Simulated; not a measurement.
# AgAs3: one candidate structure, part 3 of 3

Aim: relax AgAs3 from this start, Na3As type (P6_3/mmc, No. 194), and see where it ends.

DFT PBE, scalar-relativistic, plane waves, PAW. Earlier steps stand in the parts before.

## (4) Relaxing cell and atoms


File input.yaml:

```yaml
crystal:
  lattice:
    - [4.6721142705, 0.0, 0.0]
    - [-2.3360571353, 4.0461696476, 0.0]
    - [0.0, 0.0, 8.7447622271]
  atoms:
    - { symbol: Ag, position: [0.3333333333, 0.6666666667, 0.25] }
    - { symbol: Ag, position: [0.6666666667, 0.3333333333, 0.75] }
    - { symbol: As, position: [0.0, 0.0, 0.25] }
    - { symbol: As, position: [0.0, 0.0, 0.75] }
    - { symbol: As, position: [0.3333333333, 0.6666666667, 0.5867019542] }
    - { symbol: As, position: [0.6666666667, 0.3333333333, 0.0867019542] }
    - { symbol: As, position: [0.3333333333, 0.6666666667, 0.9132980458] }
    - { symbol: As, position: [0.6666666667, 0.3333333333, 0.4132980458] }
basis:
  ecutwfc: 420
kpoints:
  mp_grid: { grid: [12, 12, 4] }
hamiltonian:
  xc: pbe
scf:
  occupations: { method: gaussian, width: 0.1 }
output:
  forces: true
  stress: true
  eigenvalues: true
relax:
  adjacent_minimum: "off"
  f_tol: 0.01
  max_steps: 80
  cell: { stress_tol: 0.05 }
```

The run is started by

```console
dft run input.yaml --threads 1 --pin off --max-ram 2560MiB --backend cpu --events-out ev --progress --plain --runs-dir out
```

Output:

```text
Warning: RAYON_NUM_THREADS=1 ignored (pool sized by the plan → 1); use --threads N
Engine: dft, x86_64-unknown-linux-gnu
Pseudopotentials: kind: paw
Pseudopotential: Ag, paw, valence charge 19, recommended cutoff 420 eV (normal), Ag.paw
Pseudopotential: As, paw, valence charge 15, recommended cutoff 420 eV (normal), As.paw
Functional definition: PBE
  parameter kappa = 0.804
  parameter beta = 0.06672455060314922
  exchange = pbe_x(kappa = kappa, mu = beta*pi^2/3)
  correlation = pbe_c(beta = beta)
Crystal: 8 atoms, lattice volume = 165.312 Å³
Basis set: ecut = 420 eV, 3251 PW (Γ), exchange–correlation on 64×64×120 points (8 copies of the dense FFT grid, shifted against one another)
Bands: 77, of which v1, the nominal top of the filled ones, is band 64 counted from 1 (63 counted from 0)
Symmetry: 24 space group operations
Space group: P63/mmc (ITA 194), of the structure as read, at distance tolerance 5.5e-5 Å
k-points: 57 of 576
Non-local potential: Ag, projectors of the file, l = 0: 3, l = 1: 2, l = 2: 2, l = 3: 1
Non-local potential: As, projectors of the file, l = 0: 2, l = 1: 2, l = 2: 3, l = 3: 1
PAW form: soft (Blöchl's): semilocal exchange-correlation on the pseudo side does not see the compensation charge
PAW one-centre angular grid: Ag, 590 points (default); XC on 64 Gauss nodes
PAW one-centre angular grid: As, 590 points (default); XC on 64 Gauss nodes
Initial density: superposition of atomic densities (neutral atoms: chi_scale 0, normalization atom), corrected by the library's trained network
Initial wavefunctions: pseudopotential atomic-orbital guess
Functional: x = pbe(κ = 0.804, μ = 0.2195149727645171), c = pbe(β = 0.06672455060314922)
SCF iter   1: F=—  HF=-44314.087355 eV  |F-HF|=—  |Δ(HF+E_count)|=         —  Δρ=2.00e-3  dr2=8.30e-3  ethr=1.77e-3  ⟨swp⟩=5.8  Hψ=14246  notcnv=0  defer=15
preconditioner: auto → LDOS  [metal: Δε(μ)=0.004 eV  Ē_g=8.644 eV  σ=0.100 eV  W_gap=0.02  n_scr=36 (ndim 8)  ℏωp=20.8 eV  f_vac=0.012  D(μ)=5.73/eV (n_scr^D=36)  β→1.0]
SCF iter   2: F=—  HF=-44314.087510 eV  |F-HF|=—  |Δ(HF+E_count)|=   1.54e-4  Δρ=5.23e-4  dr2=4.11e-4  ethr=6.49e-6  ⟨swp⟩=2.0  Hψ=6561  notcnv=0  defer=29
SCF iter   3: F=—  HF=-44314.087610 eV  |F-HF|=—  |Δ(HF+E_count)|=   1.01e-4  Δρ=1.43e-4  dr2=4.29e-5  ethr=3.21e-7  ⟨swp⟩=2.0  Hψ=7364  notcnv=0  defer=29
SCF iter   4: F=—  HF=-44314.087561 eV  |F-HF|=—  |Δ(HF+E_count)|=   4.97e-5  Δρ=5.97e-5  dr2=1.20e-5  ethr=3.35e-8  ⟨swp⟩=2.0  Hψ=7366  notcnv=0  defer=29
SCF iter   5: F=—  HF=-44314.087555 eV  |F-HF|=—  |Δ(HF+E_count)|=   5.59e-6  Δρ=1.85e-5  dr2=1.20e-6  ethr=9.37e-9  ⟨swp⟩=2.0  Hψ=7361  notcnv=0  defer=29
SCF iter   6: F=-44314.087555 eV  HF=-44314.087555 eV  |F-HF|=3.45e-8  |Δ(HF+E_count)|=   3.00e-7  Δρ=4.40e-6  dr2=3.49e-8  ethr=7.81e-11  ⟨swp⟩=7.2  Hψ=19383  notcnv=0
SCF 1 converged in 6 iterations: F = -44314.087555 eV  dr2 = 3.49e-8
relax step   1: F+E_penalty+E_count = -44314.08755466 eV  Δ(F+E_penalty+E_count) = +0.000e0 eV  max|allowed force component| = 6.609e-2 eV/Å  Δτ_max = 0.0000 Å  P = -0.019 GPa  Ω = 165.312 Å³  (6 SCF iters, dr2 threshold 1.00e-7 eV, accepted)
Crystal: 8 atoms, lattice volume = 165.388 Å³
Initial density: handed on by an earlier stage of this run
Initial wavefunctions: those handed on with the density
iter 1 solved again at ethr=2.58e-7 eV; its pass at ethr=3.10e-3 eV (dr2=3.30e-4 eV) is discarded
SCF iter   1: F=—  HF=-44314.091217 eV  |F-HF|=—  |Δ(HF+E_count)|=         —  Δρ=4.69e-4  dr2=3.50e-4  ethr=2.58e-7  ⟨swp⟩=2.6  Hψ=18586  notcnv=0
preconditioner: auto → LDOS  [metal: Δε(μ)=0.022 eV  Ē_g=8.641 eV  σ=0.100 eV  W_gap=0.13  n_scr=36 (ndim 8)  ℏωp=20.8 eV  f_vac=0.015  D(μ)=5.55/eV (n_scr^D=36)  β→1.0]
SCF iter   2: F=—  HF=-44314.091205 eV  |F-HF|=—  |Δ(HF+E_count)|=   1.28e-5  Δρ=2.06e-4  dr2=1.07e-4  ethr=2.58e-7  ⟨swp⟩=2.0  Hψ=7602  notcnv=0
SCF iter   3: F=—  HF=-44314.091117 eV  |F-HF|=—  |Δ(HF+E_count)|=   8.79e-5  Δρ=5.55e-5  dr2=5.94e-6  ethr=8.33e-8  ⟨swp⟩=2.0  Hψ=7601  notcnv=0
SCF iter   4: F=—  HF=-44314.091116 eV  |F-HF|=—  |Δ(HF+E_count)|=   4.66e-7  Δρ=1.21e-5  dr2=2.83e-7  ethr=4.64e-9  ⟨swp⟩=2.6  Hψ=7306  notcnv=0
SCF iter   5: F=-44314.091116 eV  HF=-44314.091116 eV  |F-HF|=2.40e-8  |Δ(HF+E_count)|=   4.44e-8  Δρ=3.57e-6  dr2=2.11e-8  ethr=2.13e-10  ⟨swp⟩=5.0  Hψ=15644  notcnv=0
SCF 2 converged in 5 iterations: F = -44314.091116 eV  dr2 = 2.11e-8
relax step   2: F+E_penalty+E_count = -44314.09111617 eV  Δ(F+E_penalty+E_count) = -3.562e-3 eV  max|allowed force component| = 5.581e-2 eV/Å  Δτ_max = 0.0112 Å  P = +0.015 GPa  Ω = 165.388 Å³  energy of the carried Pulay correction = -1.528e-5 eV  (5 SCF iters, dr2 threshold 2.73e-7 eV, accepted)
Crystal: 8 atoms, lattice volume = 167.206 Å³
iter 1 solved again at ethr=7.69e-6 eV; its pass at ethr=3.10e-3 eV (dr2=9.84e-3 eV) is discarded
SCF iter   1: F=—  HF=-44314.095923 eV  |F-HF|=—  |Δ(HF+E_count)|=         —  Δρ=2.62e-3  dr2=1.02e-2  ethr=7.69e-6  ⟨swp⟩=1.8  Hψ=18774  notcnv=0
preconditioner: auto → LDOS  [metal: Δε(μ)=0.020 eV  Ē_g=8.627 eV  σ=0.100 eV  W_gap=0.11  n_scr=36 (ndim 8)  ℏωp=20.7 eV  f_vac=0.019  D(μ)=6.29/eV (n_scr^D=36)  β→1.0]
SCF iter   2: F=—  HF=-44314.094943 eV  |F-HF|=—  |Δ(HF+E_count)|=   9.79e-4  Δρ=1.03e-3  dr2=2.25e-3  ethr=7.69e-6  ⟨swp⟩=2.0  Hψ=7813  notcnv=0
SCF iter   3: F=—  HF=-44314.094278 eV  |F-HF|=—  |Δ(HF+E_count)|=   6.65e-4  Δρ=3.72e-4  dr2=2.87e-4  ethr=1.76e-6  ⟨swp⟩=2.1  Hψ=7776  notcnv=0
SCF iter   4: F=—  HF=-44314.094226 eV  |F-HF|=—  |Δ(HF+E_count)|=   5.15e-5  Δρ=8.82e-5  dr2=1.81e-5  ethr=2.24e-7  ⟨swp⟩=2.0  Hψ=5693  notcnv=0
SCF iter   5: F=—  HF=-44314.094204 eV  |F-HF|=—  |Δ(HF+E_count)|=   2.22e-5  Δρ=2.26e-5  dr2=1.11e-6  ethr=1.41e-8  ⟨swp⟩=2.0  Hψ=7580  notcnv=0
SCF iter   6: F=-44314.094203 eV  HF=-44314.094203 eV  |F-HF|=1.26e-8  |Δ(HF+E_count)|=   5.23e-7  Δρ=6.42e-6  dr2=6.99e-8  ethr=1.52e-10  ⟨swp⟩=5.3  Hψ=18452  notcnv=0
SCF 3 converged in 6 iterations: F = -44314.094203 eV  dr2 = 6.99e-8
relax step   3: F+E_penalty+E_count = -44314.09420340 eV  Δ(F+E_penalty+E_count) = -3.087e-3 eV  max|allowed force component| = 4.183e-3 eV/Å  Δτ_max = 0.0599 Å  P = -0.153 GPa  Ω = 167.206 Å³  energy of the carried Pulay correction = -3.805e-4 eV  (6 SCF iters, dr2 threshold 1.95e-7 eV, accepted)
[... 9 lines left out ...]
relax step   4: F+E_penalty+E_count = -44314.09679971 eV  Δ(F+E_penalty+E_count) = -2.596e-3 eV  max|allowed force component| = 8.072e-3 eV/Å  Δτ_max = 0.0002 Å  P = +0.371 GPa  Ω = 166.166 Å³  energy of the carried Pulay correction = -1.721e-4 eV  (5 SCF iters, dr2 threshold 3.82e-7 eV, accepted)
[... 9 lines left out ...]
relax step   5: F+E_penalty+E_count = -44314.09735072 eV  Δ(F+E_penalty+E_count) = -5.510e-4 eV  max|allowed force component| = 2.687e-2 eV/Å  Δτ_max = 0.0010 Å  P = -0.152 GPa  Ω = 167.474 Å³  energy of the carried Pulay correction = -4.340e-4 eV  (4 SCF iters, dr2 threshold 4.62e-7 eV, accepted)
[... 9 lines left out ...]
relax step   6: F+E_penalty+E_count = -44314.09807648 eV  Δ(F+E_penalty+E_count) = -7.258e-4 eV  max|allowed force component| = 3.157e-4 eV/Å  Δτ_max = 0.0130 Å  P = -0.008 GPa  Ω = 167.559 Å³  energy of the carried Pulay correction = -4.511e-4 eV  (5 SCF iters, dr2 threshold 1.48e-7 eV, accepted)
Initial wavefunctions: pseudopotential atomic-orbital guess (no wavefunctions were taken with the density)
iter 1 solved again at ethr=5.67e-8 eV; its pass at ethr=3.10e-3 eV (dr2=7.26e-5 eV) is discarded
SCF iter   1: F=—  HF=-44314.098548 eV  |F-HF|=—  |Δ(HF+E_count)|=         —  Δρ=2.55e-5  dr2=1.82e-7  ethr=5.67e-8  ⟨swp⟩=3.1  Hψ=24655  notcnv=0
SCF iter   2: F=—  HF=-44314.098514 eV  |F-HF|=—  |Δ(HF+E_count)|=   3.39e-5  Δρ=5.62e-6  dr2=3.55e-8  ethr=1.42e-10  ⟨swp⟩=2.0  Hψ=8062  notcnv=0
SCF iter   3: F=—  HF=-44314.098514 eV  |F-HF|=—  |Δ(HF+E_count)|=   2.56e-8  Δρ=2.39e-6  dr2=6.89e-9  ethr=2.77e-11  ⟨swp⟩=2.0  Hψ=8060  notcnv=0
SCF iter   4: F=—  HF=-44314.098514 eV  |F-HF|=—  |Δ(HF+E_count)|=  5.38e-10  Δρ=7.31e-7  dr2=7.22e-10  ethr=5.39e-12  ⟨swp⟩=2.0  Hψ=7770  notcnv=0
SCF iter   5: F=-44314.098514 eV  HF=-44314.098514 eV  |F-HF|=5.09e-11  |Δ(HF+E_count)|=  9.46e-11  Δρ=1.07e-7  dr2=2.94e-11  ethr=1.00e-12  ⟨swp⟩=2.1  Hψ=16964  notcnv=0
SCF 7 converged in 5 iterations: F = -44314.098514 eV  dr2 = 2.94e-11
relax step   7: F+E_penalty+E_count = -44314.09851431 eV  Δ(F+E_penalty+E_count) = -4.378e-4 eV  max|allowed force component| = 3.370e-4 eV/Å  Δτ_max = 0.0000 Å  P = -0.008 GPa  Ω = 167.559 Å³  stress off target by 1.65e-2 GPa  SCF on the basis re-selected at this cell (its energy is not comparable with the rows above)  (5 SCF iters)
basis re-selected at this cell: Δ(F+E_penalty+E_count) = -4.378e-4 eV, ΔP = +0.000 GPa vs the last step (what re-selecting the basis moved, of the pressure what is left beyond the Pulay correction that the steps carried, after the strain that the cell walked since its last selection, with what the two solves' SCF thresholds leave and, on support functions, any second-order correction that the steps lacked; it is no measure of the basis error at this ecutwfc). This SCF's stress stands 1.65e-2 GPa from its target on what of the cell is left free (relax.cell.stress_tol is 5.00e-2 GPa) and its largest allowed force component is 3.37e-4 eV/Å (relax.f_tol is 1.00e-2 eV/Å): within both
SCF converged after 5 iterations
Free energy (F): -44314.098514 eV
Harris-Foulkes:  -44314.098514 eV  (|F-HF|=5.09e-11)
Internal energy: -44314.068297 eV  (E = F + TS)
E sigma→0 (E₀):  -44314.083406 eV
Entropy (-TS):   -0.030217 eV (-3.777 meV/atom)
Fermi energy:    11.605373 eV
--- Per-component energies (eV) ---
  E_band       = -2003.987873
  E_kinetic    = 1662.180160
  E_local      = -15314.871634  (includes V_loc(G=0)·N_el)
  E_nonlocal   = -3865.252421
  E_hartree    = 7937.579945
  E_xc         = -841.805409
  E_vxc        = -940.472343  (∫ρ·V_xc dr)
  E_paw        = -18808.875247  (= ΣΔE_a)
  E_vpaw       = 579.267633  (= ΣTr[D̂ρ^β])
  E_aug_tail   = 0.000661  (compensation charges beyond the density's cutoff)
  E_ewald      = -15083.024352
  E_smearing   = -0.030217  (= −TS)
  E_closure    = 0.000000  (closes the sum)
  Σ components = -44314.098514   (vs F -44314.098514, Δ=0.00e0)
--- Forces (eV/Å), atoms counted from 1 ---
  atom   1  Ag     0.00000000     0.00000000    -0.00000000
  atom   2  Ag    -0.00000000    -0.00000000     0.00000000
  atom   3  As    -0.00000000    -0.00000000     0.00000000
  atom   4  As     0.00000000     0.00000000    -0.00000000
  atom   5  As     0.00000000     0.00000000    -0.00033698
  atom   6  As    -0.00000000    -0.00000000    -0.00033698
  atom   7  As    -0.00000000     0.00000000     0.00033698
  atom   8  As    -0.00000000    -0.00000000     0.00033698
  max |Σ_I F_I| component: 5.18e-17 eV/Å
--- Stress (GPa, compression-positive) ---
       -0.016544      -0.000000       0.000000
       -0.000000      -0.016544      -0.000000
        0.000000      -0.000000       0.009340
  P = ⅓ Tr σ = -0.0079 GPa (-0.079 kbar)
--- Band table (eV; the first three rows and the last of 57) ---
  k-point 0: bands = ["-80.7139", "-80.7139", "-44.2336", "-44.2336", "-44.2336", "-44.2336", "-44.1421", "-44.1420", "-24.5886", "-24.5847", "-24.5720", "-24.5720", "-24.5661", "-24.5661", "-24.5589", "-24.5589", "-24.5549", "-24.5549", "-24.5542", "-24.5542", "-24.5524", "-24.5524", "-24.5500", "-24.5500", "-24.5460", "-24.5460", "-24.5397", "-24.5358", "-24.4858", "-24.4858", "-24.4855", "-24.4855", "-24.4462", "-24.4462", "-24.4461", "-24.4461", "-24.4386", "-24.4384", "-2.1724", "-1.2789", "0.3335", "2.3247", "2.9679", "3.0209", "5.6112", "5.6112", "5.6149", "5.6149", "6.3208", "6.6436", "6.6436", "6.8673", "6.8673", "6.9202", "9.0960", "9.2894", "9.2894", "9.6284", "10.0797", "10.1746", "10.1746", "10.7108", "10.7108", "10.7400", "10.9268", "10.9268", "11.5730", "11.5730", "12.0306", "12.0306", "13.1939", "14.1253", "14.1710", "15.0212", "17.8304", "17.8304", "18.6066"]
  k-point 1: bands = ["-80.7139", "-80.7139", "-44.2336", "-44.2336", "-44.2336", "-44.2336", "-44.1421", "-44.1420", "-24.5880", "-24.5853", "-24.5714", "-24.5714", "-24.5674", "-24.5674", "-24.5581", "-24.5581", "-24.5557", "-24.5557", "-24.5535", "-24.5535", "-24.5524", "-24.5524", "-24.5495", "-24.5495", "-24.5466", "-24.5466", "-24.5391", "-24.5364", "-24.4858", "-24.4858", "-24.4855", "-24.4855", "-24.4462", "-24.4462", "-24.4461", "-24.4461", "-24.4386", "-24.4384", "-2.0840", "-1.4869", "0.6605", "2.0090", "2.9846", "3.0176", "5.6093", "5.6093", "5.6120", "5.6120", "6.6081", "6.6778", "6.6778", "6.8357", "6.8357", "6.9731", "8.8130", "9.2984", "9.4088", "9.4088", "10.0995", "10.0995", "10.4108", "10.5120", "10.5120", "10.7869", "10.7869", "10.8841", "11.8709", "11.8709", "12.1389", "12.1389", "12.6988", "13.3545", "15.0402", "15.9589", "17.4745", "17.4745", "17.7270"]
  k-point 2: bands = ["-80.7139", "-80.7139", "-44.2336", "-44.2336", "-44.2336", "-44.2336", "-44.1420", "-44.1420", "-24.5867", "-24.5867", "-24.5696", "-24.5696", "-24.5696", "-24.5696", "-24.5569", "-24.5569", "-24.5569", "-24.5569", "-24.5528", "-24.5528", "-24.5528", "-24.5528", "-24.5481", "-24.5481", "-24.5481", "-24.5481", "-24.5377", "-24.5377", "-24.4857", "-24.4857", "-24.4857", "-24.4857", "-24.4461", "-24.4461", "-24.4461", "-24.4461", "-24.4385", "-24.4385", "-1.8332", "-1.8332", "1.3355", "1.3355", "3.0056", "3.0056", "5.6084", "5.6084", "5.6084", "5.6084", "6.7580", "6.7580", "6.7580", "6.7580", "6.9826", "6.9826", "8.7731", "8.7731", "9.7339", "9.7339", "9.7339", "9.7339", "10.5649", "10.5649", "10.5649", "10.5649", "10.8223", "10.8223", "12.1688", "12.1688", "12.1688", "12.1688", "12.6875", "12.6875", "16.1642", "16.1642", "17.2559", "17.2559", "17.2559"]
  k-point 56: bands = ["-80.7139", "-80.7139", "-44.2337", "-44.2337", "-44.2337", "-44.2337", "-44.1420", "-44.1420", "-24.5866", "-24.5866", "-24.5681", "-24.5681", "-24.5672", "-24.5672", "-24.5569", "-24.5569", "-24.5559", "-24.5559", "-24.5530", "-24.5530", "-24.5518", "-24.5518", "-24.5512", "-24.5512", "-24.5478", "-24.5478", "-24.5380", "-24.5380", "-24.4876", "-24.4876", "-24.4853", "-24.4853", "-24.4472", "-24.4472", "-24.4467", "-24.4467", "-24.4380", "-24.4380", "-0.3229", "-0.3229", "0.4921", "0.4921", "1.5495", "1.5495", "5.5880", "5.5880", "6.1330", "6.1330", "6.5412", "6.5412", "6.8422", "6.8422", "6.8600", "6.8600", "7.3036", "7.3036", "7.4221", "7.4221", "9.0666", "9.0666", "10.9120", "10.9120", "11.1689", "11.1689", "12.8586", "12.8586", "13.3077", "13.3077", "13.8759", "13.8759", "14.3279", "14.3279", "16.5423", "16.5423", "17.6839", "17.6839", "17.8886"]
--- Relaxed structure (6 steps of the walk, 6 accepted, 1 SCFs on fresh bases) ---
  F+E_penalty+E_count = -44314.09851431 eV   max|allowed force component| = 3.370e-4 eV/Å   (the final SCF, on the basis selected at the relaxed cell)
  cell:  # Å, volume = 167.5595 Å³
    - [4.691877096732079, 2.8989769452838353e-11, -4.4267247916605446e-33]
    - [-2.3459385483911452, 4.063284757189864, -3.1111600001286923e-33]
    - [-8.285468528059216e-33, -1.150759517786002e-32, 8.78911507486786]
  atoms:
    - { symbol: Ag, position: [0.3333333333333333, 0.6666666666666666, 0.25] }
    - { symbol: Ag, position: [0.6666666666666665, 0.3333333333333333, 0.75] }
    - { symbol: As, position: [-8.089602632108839e-33, 9.495969209672545e-33, 0.25] }
    - { symbol: As, position: [1.5676826704388845e-32, -6.370311842485041e-33, 0.75] }
    - { symbol: As, position: [0.3333333333333333, 0.6666666666666666, 0.596466254462169] }
    - { symbol: As, position: [0.6666666666666665, 0.3333333333333333, 0.09646625446216908] }
    - { symbol: As, position: [0.3333333333333333, 0.6666666666666666, 0.9035337455378308] }
    - { symbol: As, position: [0.6666666666666665, 0.3333333333333333, 0.4035337455378309] }
```

It took 3.8 min on 1 thread of Intel Xeon Platinum 8488C (Sapphire Rapids), shared host; peak memory 0.81 GiB.

The steps of the relaxation:

```csv
step,E - E(step 1) (eV/cell),largest force component (eV/Å),pressure (GPa),volume (Å³)
1,0.0000,0.0661,-0.02,165.31
2,-0.0036,0.0558,0.01,165.39
3,-0.0066,0.0042,-0.15,167.21
4,-0.0092,0.0081,0.37,166.17
5,-0.0098,0.0269,-0.15,167.47
6,-0.0105,0.0003,-0.01,167.56
7,-0.0110,0.0003,-0.01,167.56
```

Step 1 is the start. Step 7 repeats the geometry before it on a plane-wave basis chosen anew for that cell, so its energy need not be comparable with the rows above.

|  | before | after | change |
| --- | --- | --- | --- |
| a (Å) | 4.672 | 4.692 | +0.4 % |
| b (Å) | 4.672 | 4.692 | +0.4 % |
| c (Å) | 8.745 | 8.789 | +0.5 % |
| volume (Å³/atom) | 20.66 | 20.94 | +1.4 % |
| shortest distance (Å) | 2.697 | 2.699 | +0.1 % |
| space group (0.01 Å) | P6_3/mmc | P6_3/mmc | same |

Forces and stress were held to the start's 24 operations: a distortion of lower symmetry was not tested.

## (5) Results

What follows sums up all 3 parts. Changes of volume or cell count from the first structure of part 1.

Formation energies count from the elements, computed with the same settings in runs not shown here.

| quantity | value |
| --- | --- |
| cell | a = 4.692 Å, b = 4.692 Å, c = 8.789 Å, α = 90.00°, β = 90.00°, γ = 120.00° |
| space group | P6_3/mmc (No. 194) |
| volume | 20.94 Å³/atom |
| gap on the mesh | none (metal) |
| formation energy from the elements | +0.479 eV/atom |

In words: The space group stayed P6_3/mmc, and from the first guess the volume went from 23.71 to 20.94 Å³/atom. The formation energy of +0.48 eV/atom is positive, so the elements lie lower than this structure; another structure of the compound can lie lower.
